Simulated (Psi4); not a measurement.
# CH5Bi (BiH2Me) at MP2/def2-TZVP (density fitting, core potential, density fitting for correlation, sweep point 3)

What is the energy change on altering one bond length of CH5Bi (BiH2Me) at MP2/def2-TZVP (density fitting, core potential, density fitting for correlation, sweep point 3)? 

Program for the calculation: Psi4 1.11.

## Step 1: The system as given

CH5Bi: 7 atoms, total charge 0, spin state singlet. As SMILES, `[H][Bi]([H])[CH3]`. Geometry: a GFN2-xTB relaxation, a rough one for these elements and not checked as a minimum.

Bond lengths: Bi1–C4 2.275 Å, Bi1–H2 1.777 Å, Bi1–H3 1.777 Å, C4–H5 1.082 Å, C4–H6 1.079 Å, C4–H7 1.082 Å. Angles: Bi1–C4–H5 109.5°, Bi1–C4–H6 109.5°, Bi1–C4–H7 109.8°, H2–Bi1–C4 91.5°, H3–Bi1–C4 91.7°, H5–C4–H6 109.3°, H5–C4–H7 109.3°, H6–C4–H7 109.3°, H2–Bi1–H3 88.8°.

## Step 2: The energy at MP2/def2-TZVP (density fitting, core potential, density fitting for correlation, sweep point 3)

job.py reads:

```python
import psi4

psi4.set_memory(1600000000)
psi4.set_num_threads(1)
psi4.core.set_output_file('run.log', False)

m = psi4.geometry("""
0 1
Bi     0.92407607     1.69561346     2.04012943
H      3.68375652     1.66492430     0.12710298
H     -0.37167133     4.03634162     0.00999665
C     -0.84788232    -1.46941324    -0.26870016
H      0.17538548    -3.20820694     0.05805239
H     -0.76275016    -0.99775650    -2.25092838
H     -2.80093316    -1.72150271     0.28434709
units bohr
symmetry c1
""")

psi4.set_options({
    'basis': 'def2-TZVP',
    'reference': 'rhf',
    'puream': True,
    'scf_type': 'df',
    'num_frozen_docc': 5,
})

E = psi4.energy("mp2", molecule=m)
print(f'mp2 energy: {E:.10f} Eh')
for k, v in sorted(psi4.core.scalar_variables().items()):
    print(f'{k:45s} {v:18.10f}')
```

Command:

```
$ python job.py
```

run.log:

```text
[...]
    !!!  WARNING: ECP capability is in beta. Please check occupations closely.  !!!
[...]
  Running in c1 symmetry.
[...]
  Nuclear repulsion =   71.754712102007048
[...]
  Multiplicity = 1
[...]
  Nalpha       = 17
  Nbeta        = 17
[...]
    Number of basis functions: 111
[...]
   @DF-RHF iter   1:  -254.12987220111208   -2.12860e+00   5.31877e-03 ADIIS/DIIS
[...]
   @DF-RHF iter  12:  -254.31409510768205   -1.81899e-11   6.49063e-09 DIIS
[...]
    Orbital Energies [Eh]
    ---------------------
    Doubly Occupied:
       1A    -11.220582     2A     -6.675454     3A     -4.254456
       4A     -4.253806     5A     -4.249619     6A     -1.314504
       7A     -1.312905     8A     -1.305639     9A     -1.305526
      10A     -1.301470    11A     -0.935786    12A     -0.746934
      13A     -0.560432    14A     -0.559444    15A     -0.425530
      16A     -0.404706    17A     -0.346373
[...]
  @DF-RHF Final Energy:  -254.31409510768205
   => Energetics <=
    Nuclear Repulsion Energy =             71.7547121020070477
    One-Electron Energy =                -569.7912798745344389
    Two-Electron Energy =                 243.7224726648453554
    Total Energy =                       -254.3140951076820500
[...]
 Multipole Moments:
 ------------------------------------------------------------------------------------
     Multipole            Electronic (a.u.)      Nuclear  (a.u.)        Total (a.u.)
 ------------------------------------------------------------------------------------
 L = 1.  Multiply by 2.5417464519 to convert [e a0] to [Debye]
 Dipole X            :         11.2805535          -11.4176515           -0.1370980
 Dipole Y            :         20.4418719          -20.6614434           -0.2195715
 Dipole Z            :         20.1380844          -19.8422157            0.2958687
 Magnitude           :                                                    0.3931231
[...]
```

On the terminal:

```text
mp2 energy: -254.9336410963 Eh
CURRENT CORRELATION ENERGY                         -0.6195459886
CURRENT ENERGY                                   -254.9336410963
CURRENT REFERENCE ENERGY                         -254.3140951077
CUSTOM SCS-MP2 CORRELATION ENERGY                  -0.5806994420
CUSTOM SCS-MP2 TOTAL ENERGY                      -254.8947945497
DD SOLVATION ENERGY                                 0.0000000000
HF KINETIC ENERGY                                 109.6378233928
HF POTENTIAL ENERGY                              -363.9519185005
HF TOTAL ENERGY                                  -254.3140951077
HF VIRIAL RATIO                                     3.3195835820
MP2 CORRELATION ENERGY                             -0.6195459886
MP2 DOUBLES ENERGY                                 -0.6195459886
MP2 OPPOSITE-SPIN CORRELATION ENERGY               -0.4317508990
MP2 SAME-SPIN CORRELATION ENERGY                   -0.1877950896
MP2 SINGLES ENERGY                                 -0.0000000000
MP2 TOTAL ENERGY                                 -254.9336410963
NUCLEAR REPULSION ENERGY                           71.7547121020
ONE-ELECTRON ENERGY                              -569.7912798745
PCM POLARIZATION ENERGY                             0.0000000000
PE ENERGY                                           0.0000000000
SCF ITERATION ENERGY                             -254.3140951077
SCF ITERATIONS                                     12.0000000000
SCF TOTAL ENERGY                                 -254.3140951077
SCS-MP2 CORRELATION ENERGY                         -0.5806994420
SCS-MP2 TOTAL ENERGY                             -254.8947945497
TWO-ELECTRON ENERGY                               243.7224726648
```

Run time: 5.1 s. Hardware: 1 thread of Intel Xeon at 2.70GHz, shared host; peak memory 0.23 GiB.

## Step 3: The distorted shape

job.py reads:

```python
import psi4

psi4.set_memory('1600 MB')
psi4.set_num_threads(1)
psi4.set_output_file('ch5bi.out', False)

mol = psi4.geometry("""
0 1
Bi     1.31472404     1.74603702     1.92950864
H      4.07440448     1.71534787     0.01648219
H      0.01897663     4.08676518    -0.10062414
C     -0.45723435    -1.41898968    -0.37932095
H      0.56603345    -3.15778338    -0.05256840
H     -0.37210219    -0.94733293    -2.36154916
H     -2.80093316    -1.72150271     0.28434709
units au
symmetry c1
""")

psi4.set_options(dict(basis='def2-TZVP', reference='rhf', puream=True, scf_type='df', num_frozen_docc=5))

e = psi4.energy('mp2')
print('E =', round(e, 9))
```

Command:

```
$ python job.py
```

ch5bi.out:

```text
[...]
    !!!  WARNING: ECP capability is in beta. Please check occupations closely.  !!!
[...]
  Running in c1 symmetry.
[...]
  Nuclear repulsion =   70.987072810202463
[...]
  Multiplicity = 1
[...]
  Nalpha       = 17
  Nbeta        = 17
[...]
    Number of basis functions: 111
[...]
   @DF-RHF iter   1:  -254.10673794120342   -2.20234e+00   5.27887e-03 DIIS/ADIIS
[...]
   @DF-RHF iter  12:  -254.29281147407471   -1.45235e-11   6.00213e-09 DIIS
[...]
    Orbital Energies [Eh]
    ---------------------
    Doubly Occupied:
       1A    -11.244030     2A     -6.677298     3A     -4.256266
       4A     -4.255693     5A     -4.251490     6A     -1.316288
       7A     -1.314857     8A     -1.307514     9A     -1.307376
      10A     -1.303342    11A     -0.919107    12A     -0.745336
      13A     -0.563753    14A     -0.518166    15A     -0.425843
      16A     -0.403403    17A     -0.348653
[...]
  @DF-RHF Final Energy:  -254.29281147407471
   => Energetics <=
    Nuclear Repulsion Energy =             70.9870728102024628
    One-Electron Energy =                -568.2429358425958981
    Two-Electron Energy =                 242.9630515583187389
    Total Energy =                       -254.2928114740747105
[...]
 Multipole Moments:
 ------------------------------------------------------------------------------------
     Multipole            Electronic (a.u.)      Nuclear  (a.u.)        Total (a.u.)
 ------------------------------------------------------------------------------------
 L = 1.  Multiply by 2.5417464519 to convert [e a0] to [Debye]
 Dipole X            :         11.6995237          -11.7490746           -0.0495509
 Dipole Y            :         20.5292976          -20.7042224           -0.1749248
 Dipole Z            :         20.0465554          -19.7483658            0.2981896
 Magnitude           :                                                    0.3492435
[...]
```

The script printed:

```text
E = -254.914587804
```

Wall time 5.7 s (1 thread of Intel Xeon at 2.70GHz, shared host); peak memory 0.23 GiB.

## Step 4: Results

At MP2/def2-TZVP (density fitting, core potential, density fitting for correlation, sweep point 3), 5 core orbitals frozen:

| quantity | value |
| --- | --- |
| first shape: total energy | -254.93364 Eh |
| first shape: HOMO energy (Hartree–Fock orbitals) | -9.43 eV |
| first shape: LUMO energy (Hartree–Fock orbitals) | 2.25 eV |
| first shape: HOMO–LUMO gap (Hartree–Fock orbitals) | 11.67 eV |
| first shape: correlation energy (5 core orbitals frozen) | -619.5 mEh |
| distorted shape: total energy | -254.91459 Eh |
| distorted shape: HOMO energy (Hartree–Fock orbitals) | -9.49 eV |
| distorted shape: LUMO energy (Hartree–Fock orbitals) | 2.19 eV |
| distorted shape: HOMO–LUMO gap (Hartree–Fock orbitals) | 11.68 eV |
| distorted shape: correlation energy (5 core orbitals frozen) | -621.8 mEh |
| energy change with the C4–H7 bond stretched from 1.082 to 1.299 Å | 0.518 eV |

What this shows: With the C4–H7 bond stretched from 1.082 to 1.299 Å the energy rises by 0.52 eV (50.0 kJ/mol). The first shape isn't relaxed at this level, so the change isn't measured from a minimum.
